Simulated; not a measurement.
# Li2AuCl3: one candidate of a structure search, part 2 of 3

Aim: relax a trial structure of Li2AuCl3 and see where it ends.

DFT PBE, scalar-relativistic, plane waves, PAW. Earlier steps stand in the parts before.

### 4 Rough relaxation on the coarse mesh

input.yaml reads:

```yaml
crystal:
  lattice:
    - [4.42537425, 0.0, 0.0]
    - [0.0, 4.42537425, 0.0]
    - [0.0, 0.0, 8.04323765]
  atoms:
    - { symbol: Li, position: [0.0, 0.0, 0.80670808] }
    - { symbol: Li, position: [0.0, 0.0, 0.19329192] }
    - { symbol: Au, position: [0.0, 0.0, 0.5] }
    - { symbol: Cl, position: [0.0, 0.5, 0.5] }
    - { symbol: Cl, position: [0.5, 0.0, 0.5] }
    - { symbol: Cl, position: [0.5, 0.5, 0.0] }
basis:
  ecutwfc: 420
kpoints:
  mp_grid: { grid: [4, 4, 2] }
hamiltonian:
  xc: pbe
scf:
  occupations: { method: gaussian, width: 0.1 }
  lower_state_search: "off"
output:
  forces: true
  stress: true
  eigenvalues: true
relax:
  adjacent_minimum: "off"
  f_tol: 0.04
  max_steps: 70
  cell: { stress_tol: 0.4 }
```

The run is started by

```
> dft run input.yaml --threads 1 --pin off --max-ram 2048MiB --backend cpu --events-out ev --progress --plain --runs-dir out
```

Output:

```text
Warning: RAYON_NUM_THREADS=1 ignored (pool sized by the plan → 1); use --threads N
Engine: dft, aarch64-unknown-linux-gnu
Pseudopotentials: kind: paw
Pseudopotential: Li, paw, valence charge 3, recommended cutoff 420 eV (normal), Li.paw
Pseudopotential: Au, paw, valence charge 19, recommended cutoff 420 eV (normal), Au.paw
Pseudopotential: Cl, paw, valence charge 7, recommended cutoff 420 eV (normal), Cl.paw
Functional definition: PBE
  parameter kappa = 0.804
  parameter beta = 0.06672455060314922
  exchange = pbe_x(kappa = kappa, mu = beta*pi^2/3)
  correlation = pbe_c(beta = beta)
Crystal: 6 atoms, lattice volume = 157.518 Å³
Basis set: ecut = 420 eV, 3075 PW (Γ), exchange–correlation on 60×60×108 points (8 copies of the dense FFT grid, shifted against one another)
Bands: 29, of which v1, the nominal top of the filled ones, is band 23 counted from 1 (22 counted from 0)
Symmetry: 16 space group operations
Space group: P4/mmm (ITA 123), of the structure as read, at distance tolerance 5.4e-5 Å
k-points: 12 of 32
Non-local potential: Li, projectors of the file, l = 0: 3, l = 1: 2, l = 2: 1
Non-local potential: Au, projectors of the file, l = 0: 3, l = 1: 2, l = 2: 2, l = 3: 1
Non-local potential: Cl, projectors of the file, l = 0: 2, l = 1: 2, l = 2: 2
PAW form: soft (Blöchl's): semilocal exchange-correlation on the pseudo side does not see the compensation charge
PAW one-centre angular grid: Li, 110 points (default); XC on 64 Gauss nodes
PAW one-centre angular grid: Au, 590 points (default); XC on 64 Gauss nodes
PAW one-centre angular grid: Cl, 110 points (default); XC on 64 Gauss nodes
Initial density: superposition of atomic densities (neutral atoms: chi_scale 0, normalization atom), corrected by the library's trained network
Initial wavefunctions: pseudopotential atomic-orbital guess
Functional: x = pbe(κ = 0.804, μ = 0.2195149727645171), c = pbe(β = 0.06672455060314922)
SCF iter   1: F=—  HF=-16798.562945 eV  |F-HF|=—  |Δ(HF+E_count)|=         —  Δρ=6.37e-3  dr2=4.71e-2  ethr=1.77e-3  ⟨swp⟩=6.6  Hψ=1615  notcnv=0
preconditioner: auto → LDOS  [insulator: Δε(μ)=0.111 eV  Ē_g=9.977 eV  σ=0.100 eV  W_gap=0.56  n_scr=36 (ndim 8)  ℏωp=17.3 eV  f_vac=0.201  D(μ)=2.57/eV (n_scr^D=16)  ε∞_Penn≈4.0  β→1.0]
SCF iter   2: F=—  HF=-16798.550264 eV  |F-HF|=—  |Δ(HF+E_count)|=   1.27e-2  Δρ=2.02e-3  dr2=6.33e-3  ethr=1.02e-4  ⟨swp⟩=2.0  Hψ=739  notcnv=0  defer=3
SCF iter   3: F=—  HF=-16798.549482 eV  |F-HF|=—  |Δ(HF+E_count)|=   7.81e-4  Δρ=4.13e-4  dr2=4.98e-4  ethr=1.38e-5  ⟨swp⟩=2.1  Hψ=520  notcnv=0  defer=3
SCF iter   4: F=—  HF=-16798.549449 eV  |F-HF|=—  |Δ(HF+E_count)|=   3.35e-5  Δρ=1.74e-4  dr2=8.33e-5  ethr=1.08e-6  ⟨swp⟩=2.0  Hψ=490  notcnv=0  defer=3
SCF iter   5: F=—  HF=-16798.549632 eV  |F-HF|=—  |Δ(HF+E_count)|=   1.83e-4  Δρ=8.98e-5  dr2=1.60e-5  ethr=1.81e-7  ⟨swp⟩=2.0  Hψ=487  notcnv=0  defer=3
SCF iter   6: F=—  HF=-16798.549630 eV  |F-HF|=—  |Δ(HF+E_count)|=   1.20e-6  Δρ=6.22e-5  dr2=5.79e-6  ethr=3.47e-8  ⟨swp⟩=2.4  Hψ=472  notcnv=0  defer=3
SCF iter   7: F=—  HF=-16798.549630 eV  |F-HF|=—  |Δ(HF+E_count)|=   8.01e-7  Δρ=2.56e-5  dr2=1.19e-6  ethr=1.26e-8  ⟨swp⟩=2.1  Hψ=488  notcnv=0  defer=3
SCF iter   8: F=-16798.549629 eV  HF=-16798.549630 eV  |F-HF|=3.37e-8  |Δ(HF+E_count)|=   1.85e-7  Δρ=6.48e-6  dr2=7.38e-8  ethr=2.17e-10  ⟨swp⟩=7.5  Hψ=1747  notcnv=0
SCF 1 converged in 8 iterations: F = -16798.549629 eV  dr2 = 7.38e-8
relax step   1: F+E_penalty+E_count = -16798.54962947 eV  Δ(F+E_penalty+E_count) = +0.000e0 eV  max|allowed force component| = 3.389e-1 eV/Å  Δτ_max = 0.0000 Å  P = +12.562 GPa  Ω = 157.518 Å³  (8 SCF iters, dr2 threshold 1.00e-7 eV, accepted)
Crystal: 6 atoms, lattice volume = 173.936 Å³
Basis set: ecut = 420 eV, 3379 PW (Γ), exchange–correlation on 60×60×108 points (8 copies of the dense FFT grid, shifted against one another)
Initial density: handed on by an earlier stage of this run
Initial wavefunctions: those handed on with the density
iter 1 solved again at ethr=3.87e-4 eV; its pass at ethr=3.10e-3 eV (dr2=1.78e-1 eV) is discarded
SCF iter   1: F=—  HF=-16799.812892 eV  |F-HF|=—  |Δ(HF+E_count)|=         —  Δρ=5.59e-3  dr2=1.79e-1  ethr=3.87e-4  ⟨swp⟩=1.0  Hψ=1973  notcnv=0
preconditioner: auto → Resta (q_TF=auto, 2.186 Å⁻¹)  ε∞=4.0  [insulator: Δε(μ)=0.291 eV  Ē_g=9.428 eV  σ=0.100 eV  W_gap=0.95  n_scr=36 (ndim 8)  ℏωp=16.4 eV  f_vac=0.219  D(μ)=0.28/eV (n_scr^D=0)  ε∞_Penn≈4.0]
SCF iter   2: F=—  HF=-16799.781831 eV  |F-HF|=—  |Δ(HF+E_count)|=   3.11e-2  Δρ=2.94e-3  dr2=2.03e-2  ethr=3.87e-4  ⟨swp⟩=2.0  Hψ=508  notcnv=0
preconditioner: auto → LDOS  [insulator: Δε(μ)=0.448 eV  Ē_g=9.298 eV  σ=0.100 eV  W_gap=0.69  n_scr=36 (ndim 8)  ℏωp=16.4 eV  f_vac=0.225  D(μ)=2.44/eV (n_scr^D=16)  ε∞_Penn≈4.1  β→1.0]
SCF iter   3: F=—  HF=-16799.776660 eV  |F-HF|=—  |Δ(HF+E_count)|=   5.17e-3  Δρ=1.02e-3  dr2=2.63e-3  ethr=4.41e-5  ⟨swp⟩=2.4  Hψ=690  notcnv=0
SCF iter   4: F=—  HF=-16799.776681 eV  |F-HF|=—  |Δ(HF+E_count)|=   2.16e-5  Δρ=7.01e-4  dr2=1.00e-3  ethr=5.71e-6  ⟨swp⟩=2.2  Hψ=505  notcnv=0
SCF iter   5: F=—  HF=-16799.776556 eV  |F-HF|=—  |Δ(HF+E_count)|=   1.25e-4  Δρ=3.50e-4  dr2=3.15e-4  ethr=2.18e-6  ⟨swp⟩=2.1  Hψ=433  notcnv=0
SCF iter   6: F=—  HF=-16799.776685 eV  |F-HF|=—  |Δ(HF+E_count)|=   1.29e-4  Δρ=1.39e-4  dr2=6.10e-5  ethr=6.84e-7  ⟨swp⟩=2.0  Hψ=514  notcnv=0
SCF iter   7: F=—  HF=-16799.776673 eV  |F-HF|=—  |Δ(HF+E_count)|=   1.18e-5  Δρ=3.43e-5  dr2=1.68e-6  ethr=1.33e-7  ⟨swp⟩=2.1  Hψ=481  notcnv=0
SCF iter   8: F=-16799.776674 eV  HF=-16799.776674 eV  |F-HF|=5.14e-9  |Δ(HF+E_count)|=   6.48e-7  Δρ=4.49e-6  dr2=4.38e-8  ethr=1.30e-9  ⟨swp⟩=8.2  Hψ=1539  notcnv=0
SCF 2 converged in 8 iterations: F = -16799.776674 eV  dr2 = 4.38e-8
relax step   2: F+E_penalty+E_count = -16799.77667384 eV  Δ(F+E_penalty+E_count) = -1.227e0 eV  max|allowed force component| = 1.080e-1 eV/Å  Δτ_max = 0.0457 Å  P = +5.277 GPa  Ω = 173.936 Å³  energy of the carried Pulay correction = -1.066e-3 eV  (8 SCF iters, dr2 threshold 6.00e-7 eV, accepted)
Crystal: 6 atoms, lattice volume = 196.406 Å³
Basis set: ecut = 420 eV, 3801 PW (Γ), exchange–correlation on 60×60×108 points (8 copies of the dense FFT grid, shifted against one another)
iter 1 solved again at ethr=2.53e-4 eV; its pass at ethr=3.10e-3 eV (dr2=1.16e-1 eV) is discarded
SCF iter   1: F=—  HF=-16800.283872 eV  |F-HF|=—  |Δ(HF+E_count)|=         —  Δρ=6.44e-3  dr2=1.17e-1  ethr=2.53e-4  ⟨swp⟩=1.0  Hψ=2058  notcnv=0
preconditioner: auto → Resta (q_TF=auto, 2.142 Å⁻¹)  ε∞=3.9  [insulator: Δε(μ)=1.136 eV  Ē_g=9.074 eV  σ=0.100 eV  W_gap=1.00  n_scr=36 (ndim 8)  ℏωp=15.4 eV  f_vac=0.321  D(μ)=0.00/eV (n_scr^D=0)  ε∞_Penn≈3.9]
SCF iter   2: F=—  HF=-16800.270699 eV  |F-HF|=—  |Δ(HF+E_count)|=   1.32e-2  Δρ=3.41e-3  dr2=3.83e-2  ethr=2.53e-4  ⟨swp⟩=1.7  Hψ=361  notcnv=0
SCF iter   3: F=—  HF=-16800.264309 eV  |F-HF|=—  |Δ(HF+E_count)|=   6.39e-3  Δρ=8.44e-4  dr2=6.60e-3  ethr=8.33e-5  ⟨swp⟩=1.3  Hψ=356  notcnv=0
SCF iter   4: F=—  HF=-16800.262423 eV  |F-HF|=—  |Δ(HF+E_count)|=   1.89e-3  Δρ=3.93e-4  dr2=8.13e-4  ethr=1.44e-5  ⟨swp⟩=2.2  Hψ=536  notcnv=0
SCF iter   5: F=—  HF=-16800.262607 eV  |F-HF|=—  |Δ(HF+E_count)|=   1.85e-4  Δρ=3.21e-4  dr2=2.73e-4  ethr=1.77e-6  ⟨swp⟩=2.0  Hψ=523  notcnv=0  defer=1
SCF iter   6: F=—  HF=-16800.262617 eV  |F-HF|=—  |Δ(HF+E_count)|=   9.89e-6  Δρ=7.31e-5  dr2=1.94e-5  ethr=5.93e-7  ⟨swp⟩=2.1  Hψ=579  notcnv=0  defer=1
SCF iter   7: F=—  HF=-16800.262636 eV  |F-HF|=—  |Δ(HF+E_count)|=   1.90e-5  Δρ=1.91e-5  dr2=1.26e-6  ethr=4.22e-8  ⟨swp⟩=2.0  Hψ=496  notcnv=0  defer=1
SCF iter   8: F=-16800.262637 eV  HF=-16800.262637 eV  |F-HF|=8.40e-8  |Δ(HF+E_count)|=   7.27e-7  Δρ=3.62e-6  dr2=4.66e-8  ethr=1.30e-9  ⟨swp⟩=8.8  Hψ=1572  notcnv=0
SCF 3 converged in 8 iterations: F = -16800.262637 eV  dr2 = 4.66e-8
relax step   3: F+E_penalty+E_count = -16800.26263686 eV  Δ(F+E_penalty+E_count) = -4.860e-1 eV  max|allowed force component| = 2.117e-2 eV/Å  Δτ_max = 0.1356 Å  P = +1.688 GPa  Ω = 196.406 Å³  energy of the carried Pulay correction = -2.365e-3 eV  (8 SCF iters, dr2 threshold 6.00e-7 eV, accepted)
Crystal: 6 atoms, lattice volume = 208.739 Å³
Basis set: ecut = 420 eV, 4081 PW (Γ), exchange–correlation on 60×60×108 points (8 copies of the dense FFT grid, shifted against one another)
iter 1 solved again at ethr=4.14e-5 eV; its pass at ethr=3.10e-3 eV (dr2=1.91e-2 eV) is discarded
SCF iter   1: F=—  HF=-16800.324704 eV  |F-HF|=—  |Δ(HF+E_count)|=         —  Δρ=2.99e-3  dr2=1.84e-2  ethr=4.14e-5  ⟨swp⟩=2.0  Hψ=1893  notcnv=0
preconditioner: auto → Resta (q_TF=auto, 2.120 Å⁻¹)  ε∞=3.9  [insulator: Δε(μ)=1.133 eV  Ē_g=8.766 eV  σ=0.100 eV  W_gap=1.00  n_scr=36 (ndim 8)  ℏωp=15.0 eV  f_vac=0.356  D(μ)=0.00/eV (n_scr^D=0)  ε∞_Penn≈3.9]
SCF iter   2: F=—  HF=-16800.325737 eV  |F-HF|=—  |Δ(HF+E_count)|=   1.03e-3  Δρ=1.52e-3  dr2=4.44e-3  ethr=4.00e-5  ⟨swp⟩=2.0  Hψ=438  notcnv=0
SCF iter   3: F=—  HF=-16800.327674 eV  |F-HF|=—  |Δ(HF+E_count)|=   1.94e-3  Δρ=4.23e-4  dr2=7.28e-4  ethr=9.65e-6  ⟨swp⟩=2.0  Hψ=438  notcnv=0
SCF iter   4: F=—  HF=-16800.328036 eV  |F-HF|=—  |Δ(HF+E_count)|=   3.62e-4  Δρ=1.29e-4  dr2=8.76e-5  ethr=1.58e-6  ⟨swp⟩=2.0  Hψ=482  notcnv=0
SCF iter   5: F=—  HF=-16800.328190 eV  |F-HF|=—  |Δ(HF+E_count)|=   1.54e-4  Δρ=7.32e-5  dr2=2.43e-5  ethr=1.90e-7  ⟨swp⟩=2.1  Hψ=585  notcnv=0
SCF iter   6: F=—  HF=-16800.328191 eV  |F-HF|=—  |Δ(HF+E_count)|=   8.48e-7  Δρ=3.03e-5  dr2=3.27e-6  ethr=5.29e-8  ⟨swp⟩=2.2  Hψ=530  notcnv=0
SCF iter   7: F=-16800.328191 eV  HF=-16800.328191 eV  |F-HF|=4.59e-8  |Δ(HF+E_count)|=   3.17e-7  Δρ=9.30e-6  dr2=4.96e-7  ethr=1.30e-9  ⟨swp⟩=7.1  Hψ=1553  notcnv=0
SCF 4 converged in 7 iterations: F = -16800.328191 eV  dr2 = 4.96e-7
relax step   4: F+E_penalty+E_count = -16800.32819087 eV  Δ(F+E_penalty+E_count) = -6.555e-2 eV  max|allowed force component| = 1.164e-1 eV/Å  Δτ_max = 0.0642 Å  P = +0.300 GPa  Ω = 208.739 Å³  energy of the carried Pulay correction = -3.011e-3 eV  (7 SCF iters, dr2 threshold 6.00e-7 eV, accepted)
Crystal: 6 atoms, lattice volume = 209.785 Å³
Basis set: ecut = 420 eV, 4121 PW (Γ), exchange–correlation on 60×60×108 points (8 copies of the dense FFT grid, shifted against one another)
iter 1 solved again at ethr=4.10e-6 eV; its pass at ethr=3.10e-3 eV (dr2=1.89e-3 eV) is discarded
SCF iter   1: F=—  HF=-16800.331921 eV  |F-HF|=—  |Δ(HF+E_count)|=         —  Δρ=1.00e-3  dr2=1.53e-3  ethr=4.10e-6  ⟨swp⟩=2.1  Hψ=1700  notcnv=0
preconditioner: auto → Resta (q_TF=auto, 2.119 Å⁻¹)  ε∞=4.0  [insulator: Δε(μ)=1.116 eV  Ē_g=8.657 eV  σ=0.100 eV  W_gap=1.00  n_scr=36 (ndim 8)  ℏωp=14.9 eV  f_vac=0.354  D(μ)=0.00/eV (n_scr^D=0)  ε∞_Penn≈4.0]
SCF iter   2: F=—  HF=-16800.332258 eV  |F-HF|=—  |Δ(HF+E_count)|=   3.37e-4  Δρ=5.55e-4  dr2=5.03e-4  ethr=3.32e-6  ⟨swp⟩=1.2  Hψ=351  notcnv=0
SCF iter   3: F=—  HF=-16800.332477 eV  |F-HF|=—  |Δ(HF+E_count)|=   2.19e-4  Δρ=1.06e-4  dr2=6.80e-5  ethr=1.09e-6  ⟨swp⟩=2.7  Hψ=509  notcnv=0
SCF iter   4: F=—  HF=-16800.332479 eV  |F-HF|=—  |Δ(HF+E_count)|=   1.54e-6  Δρ=4.28e-5  dr2=1.41e-5  ethr=1.48e-7  ⟨swp⟩=2.1  Hψ=465  notcnv=0
SCF iter   5: F=—  HF=-16800.332482 eV  |F-HF|=—  |Δ(HF+E_count)|=   2.94e-6  Δρ=3.01e-5  dr2=2.63e-6  ethr=3.07e-8  ⟨swp⟩=2.1  Hψ=493  notcnv=0
SCF iter   6: F=-16800.332481 eV  HF=-16800.332481 eV  |F-HF|=9.89e-8  |Δ(HF+E_count)|=   5.84e-7  Δρ=1.01e-5  dr2=2.91e-7  ethr=1.30e-9  ⟨swp⟩=6.8  Hψ=1538  notcnv=0
SCF 5 converged in 6 iterations: F = -16800.332481 eV  dr2 = 2.91e-7
relax step   5: F+E_penalty+E_count = -16800.33248145 eV  Δ(F+E_penalty+E_count) = -4.291e-3 eV  max|allowed force component| = 2.861e-3 eV/Å  Δτ_max = 0.0269 Å  P = +0.025 GPa  Ω = 209.785 Å³  energy of the carried Pulay correction = -3.064e-3 eV  (6 SCF iters, dr2 threshold 6.00e-7 eV, accepted)
Basis set: ecut = 420 eV, 4121 PW (Γ), exchange–correlation on 72×72×120 points (8 copies of the dense FFT grid, shifted against one another)
Initial wavefunctions: pseudopotential atomic-orbital guess (no wavefunctions were taken with the density)
iter 1 solved again at ethr=1.02e-6 eV; its pass at ethr=3.10e-3 eV (dr2=4.71e-4 eV) is discarded
SCF iter   1: F=—  HF=-16800.270044 eV  |F-HF|=—  |Δ(HF+E_count)|=         —  Δρ=1.54e-3  dr2=2.99e-4  ethr=1.02e-6  ⟨swp⟩=2.9  Hψ=2369  notcnv=0
preconditioner: auto → Resta (q_TF=auto, 2.119 Å⁻¹)  ε∞=4.0  [insulator: Δε(μ)=1.093 eV  Ē_g=8.611 eV  σ=0.100 eV  W_gap=1.00  n_scr=36 (ndim 8)  ℏωp=14.9 eV  f_vac=0.351  D(μ)=0.00/eV (n_scr^D=0)  ε∞_Penn≈4.0]
SCF iter   2: F=—  HF=-16800.308507 eV  |F-HF|=—  |Δ(HF+E_count)|=   3.85e-2  Δρ=7.85e-4  dr2=1.88e-4  ethr=6.51e-7  ⟨swp⟩=2.2  Hψ=651  notcnv=0
SCF iter   3: F=—  HF=-16800.328974 eV  |F-HF|=—  |Δ(HF+E_count)|=   2.05e-2  Δρ=4.59e-4  dr2=2.70e-5  ethr=4.10e-7  ⟨swp⟩=2.0  Hψ=524  notcnv=0
SCF iter   4: F=—  HF=-16800.343086 eV  |F-HF|=—  |Δ(HF+E_count)|=   1.41e-2  Δρ=7.99e-5  dr2=9.06e-6  ethr=5.88e-8  ⟨swp⟩=2.0  Hψ=585  notcnv=0
SCF iter   5: F=—  HF=-16800.343329 eV  |F-HF|=—  |Δ(HF+E_count)|=   2.43e-4  Δρ=2.71e-5  dr2=2.24e-6  ethr=1.97e-8  ⟨swp⟩=2.0  Hψ=433  notcnv=0
SCF iter   6: F=—  HF=-16800.343369 eV  |F-HF|=—  |Δ(HF+E_count)|=   4.00e-5  Δρ=7.91e-6  dr2=3.22e-7  ethr=4.87e-9  ⟨swp⟩=2.0  Hψ=516  notcnv=0
SCF iter   7: F=—  HF=-16800.343369 eV  |F-HF|=—  |Δ(HF+E_count)|=   3.81e-7  Δρ=1.27e-6  dr2=1.26e-8  ethr=7.00e-10  ⟨swp⟩=2.0  Hψ=517  notcnv=0
SCF iter   8: F=-16800.343369 eV  HF=-16800.343369 eV  |F-HF|=1.12e-9  |Δ(HF+E_count)|=   1.19e-8  Δρ=3.54e-7  dr2=7.60e-10  ethr=8.35e-12  ⟨swp⟩=5.2  Hψ=1351  notcnv=0
SCF 6 converged in 8 iterations: F = -16800.343369 eV  dr2 = 7.60e-10
relax step   6: F+E_penalty+E_count = -16800.34336940 eV  Δ(F+E_penalty+E_count) = -1.089e-2 eV  max|allowed force component| = 2.820e-3 eV/Å  Δτ_max = 0.0000 Å  P = +0.131 GPa  Ω = 209.785 Å³  stress off target by 1.59e-1 GPa  SCF on the basis re-selected at this cell (its energy is not comparable with the rows above)  (8 SCF iters)
basis re-selected at this cell: Δ(F+E_penalty+E_count) = -1.089e-2 eV, ΔP = +0.106 GPa vs the last step (what re-selecting the basis moved, of the pressure what is left beyond the Pulay correction that the steps carried, after the strain that the cell walked since its last selection, with what the two solves' SCF thresholds leave and, on support functions, any second-order correction that the steps lacked; it is no measure of the basis error at this ecutwfc). The dense FFT grid was sized anew with the basis: this SCF ran on 36×36×60 points, the steps before it on 30×30×54, so part of this shift can come from that change (see relax.cell in the input reference). This SCF's stress stands 1.59e-1 GPa from its target on what of the cell is left free (relax.cell.stress_tol is 4.00e-1 GPa) and its largest allowed force component is 2.82e-3 eV/Å (relax.f_tol is 4.00e-2 eV/Å): within both
SCF converged after 8 iterations
Free energy (F): -16800.343369 eV
Harris-Foulkes:  -16800.343369 eV  (|F-HF|=1.12e-9)
Internal energy: -16800.343369 eV  (E = F + TS)
E sigma→0 (E₀):  -16800.343369 eV
Fermi energy:    2.023704 eV
--- Per-component energies (eV) ---
  E_band       = -855.987639
  E_kinetic    = 1128.086121
  E_local      = -6610.791451  (includes V_loc(G=0)·N_el)
  E_nonlocal   = 93.385724
  E_hartree    = 2788.663574
  E_xc         = -568.445128
  E_vxc        = -665.529523  (∫ρ·V_xc dr)
  E_paw        = -11726.791724  (= ΣΔE_a)
  E_vpaw       = -378.467832  (= ΣTr[D̂ρ^β])
  E_aug_tail   = 0.001723  (compensation charges beyond the density's cutoff)
  E_ewald      = -1904.452209
  E_smearing   = -0.000000  (= −TS)
  E_closure    = -0.000000  (closes the sum)
  Σ components = -16800.343369   (vs F -16800.343369, Δ=0.00e0)
--- Forces (eV/Å), atoms counted from 1 ---
  atom   1  Li     0.00000000     0.00000000     0.00282035
  atom   2  Li     0.00000000     0.00000000    -0.00282035
  atom   3  Au    -0.00000000    -0.00000000     0.00000000
  atom   4  Cl     0.00000000     0.00000000     0.00000000
  atom   5  Cl     0.00000000     0.00000000     0.00000000
  atom   6  Cl     0.00000000     0.00000000     0.00000000
  max |Σ_I F_I| component: 4.34e-19 eV/Å
--- Stress (GPa, compression-positive) ---
        0.117026       0.000000       0.000000
        0.000000       0.117026       0.000000
        0.000000       0.000000       0.158593
  P = ⅓ Tr σ = 0.1309 GPa (1.309 kbar)
--- Band table (eV; the first three rows and the last of 12) ---
  k-point 0: bands = ["-103.7855", "-55.4232", "-55.1879", "-55.1879", "-47.1955", "-47.1946", "-13.9874", "-13.4227", "-12.0691", "-3.0377", "-3.0377", "-2.9418", "-2.5339", "-2.5339", "-2.3497", "-2.2372", "-1.7011", "-1.1608", "-0.6973", "-0.6973", "-0.3703", "-0.3703", "-0.3133", "0.7576", "2.6177", "4.4724", "6.6018", "7.0623", "7.0623"]
  k-point 1: bands = ["-103.7855", "-55.4232", "-55.1879", "-55.1879", "-47.1952", "-47.1949", "-13.9874", "-13.4227", "-12.0692", "-3.0373", "-3.0373", "-2.9439", "-2.5345", "-2.5345", "-2.3497", "-2.2145", "-1.7011", "-1.1615", "-0.6954", "-0.6954", "-0.3871", "-0.3727", "-0.3727", "0.8011", "2.6413", "4.9672", "5.3475", "7.0367", "7.0367"]
  k-point 2: bands = ["-103.7855", "-55.4232", "-55.1879", "-55.1879", "-47.1955", "-47.1946", "-13.8624", "-13.4343", "-12.0623", "-4.4969", "-3.0398", "-3.0241", "-2.9153", "-2.5860", "-2.5305", "-1.8480", "-1.2695", "-0.8414", "-0.8089", "-0.6122", "-0.3724", "-0.3186", "-0.2859", "2.5761", "3.2806", "4.1766", "5.6071", "6.6415", "6.8815"]
  k-point 11: bands = ["-103.7855", "-55.4232", "-55.1880", "-55.1880", "-47.1952", "-47.1949", "-13.4516", "-13.4516", "-12.0427", "-5.7372", "-5.0345", "-3.6553", "-3.2693", "-3.2693", "-2.8563", "-0.6986", "-0.6986", "-0.3252", "-0.3252", "-0.3167", "-0.1270", "-0.0232", "2.8770", "3.0960", "3.9965", "5.2566", "5.2566", "6.0831", "6.1593"]
--- Relaxed structure (5 steps of the walk, 5 accepted, 1 SCFs on fresh bases) ---
  F+E_penalty+E_count = -16800.34336940 eV   max|allowed force component| = 2.820e-3 eV/Å   (the final SCF, on the basis selected at the relaxed cell)
  cell:  # Å, volume = 209.7852 Å³
    - [4.938631630748264, 0.0, 0.0]
    - [0.0, 4.938631630748264, 0.0]
    - [0.0, 0.0, 8.601248427938236]
  atoms:
    - { symbol: Li, position: [-9.42706586017736e-36, -3.1821991830071783e-36, 0.7908911175425775] }
    - { symbol: Li, position: [-1.0409881968451697e-35, 2.5553218815132772e-36, 0.20910888245742254] }
    - { symbol: Au, position: [5.515723375220707e-35, -2.4809466084546787e-36, 0.49999999999999994] }
    - { symbol: Cl, position: [-3.1309333697917874e-35, 0.5, 0.49999999999999994] }
    - { symbol: Cl, position: [0.5, -4.064077420701989e-36, 0.49999999999999994] }
    - { symbol: Cl, position: [0.5, 0.5, 0.0] }
```

Wall time 19 s (1 thread of Arm Neoverse V2, shared host); peak memory 0.44 GiB.

The steps of the relaxation:

```
step  energy from step 1 (eV/cell)  largest force component (eV/Å)  pressure (GPa)  volume (Å³)
   1                        0.0000                          0.3389           12.56       157.52
   2                       -1.2270                          0.1080            5.28       173.94
   3                       -1.7130                          0.0212            1.69       196.41
   4                       -1.7786                          0.1164            0.30       208.74
   5                       -1.7829                          0.0029            0.02       209.79
   6                       -1.7937                          0.0028            0.13       209.79
```

Step 1 is the start. Step 6 repeats the geometry before it on a plane-wave basis chosen anew for that cell, so its energy need not be comparable with the rows above.

|  | before | after | change |
| --- | --- | --- | --- |
| a (Å) | 4.425 | 4.939 | +11.6 % |
| b (Å) | 4.425 | 4.939 | +11.6 % |
| c (Å) | 8.043 | 8.601 | +6.9 % |
| volume (Å³/atom) | 26.25 | 34.96 | +33.2 % |
| shortest distance (Å) | 2.213 | 2.469 | +11.6 % |
| space group (0.01 Å) | P4/mmm | P4/mmm | same |

The run keeps the 16 symmetry operations of the start, so it could not have lowered the symmetry.

[end of part 2 of 3]
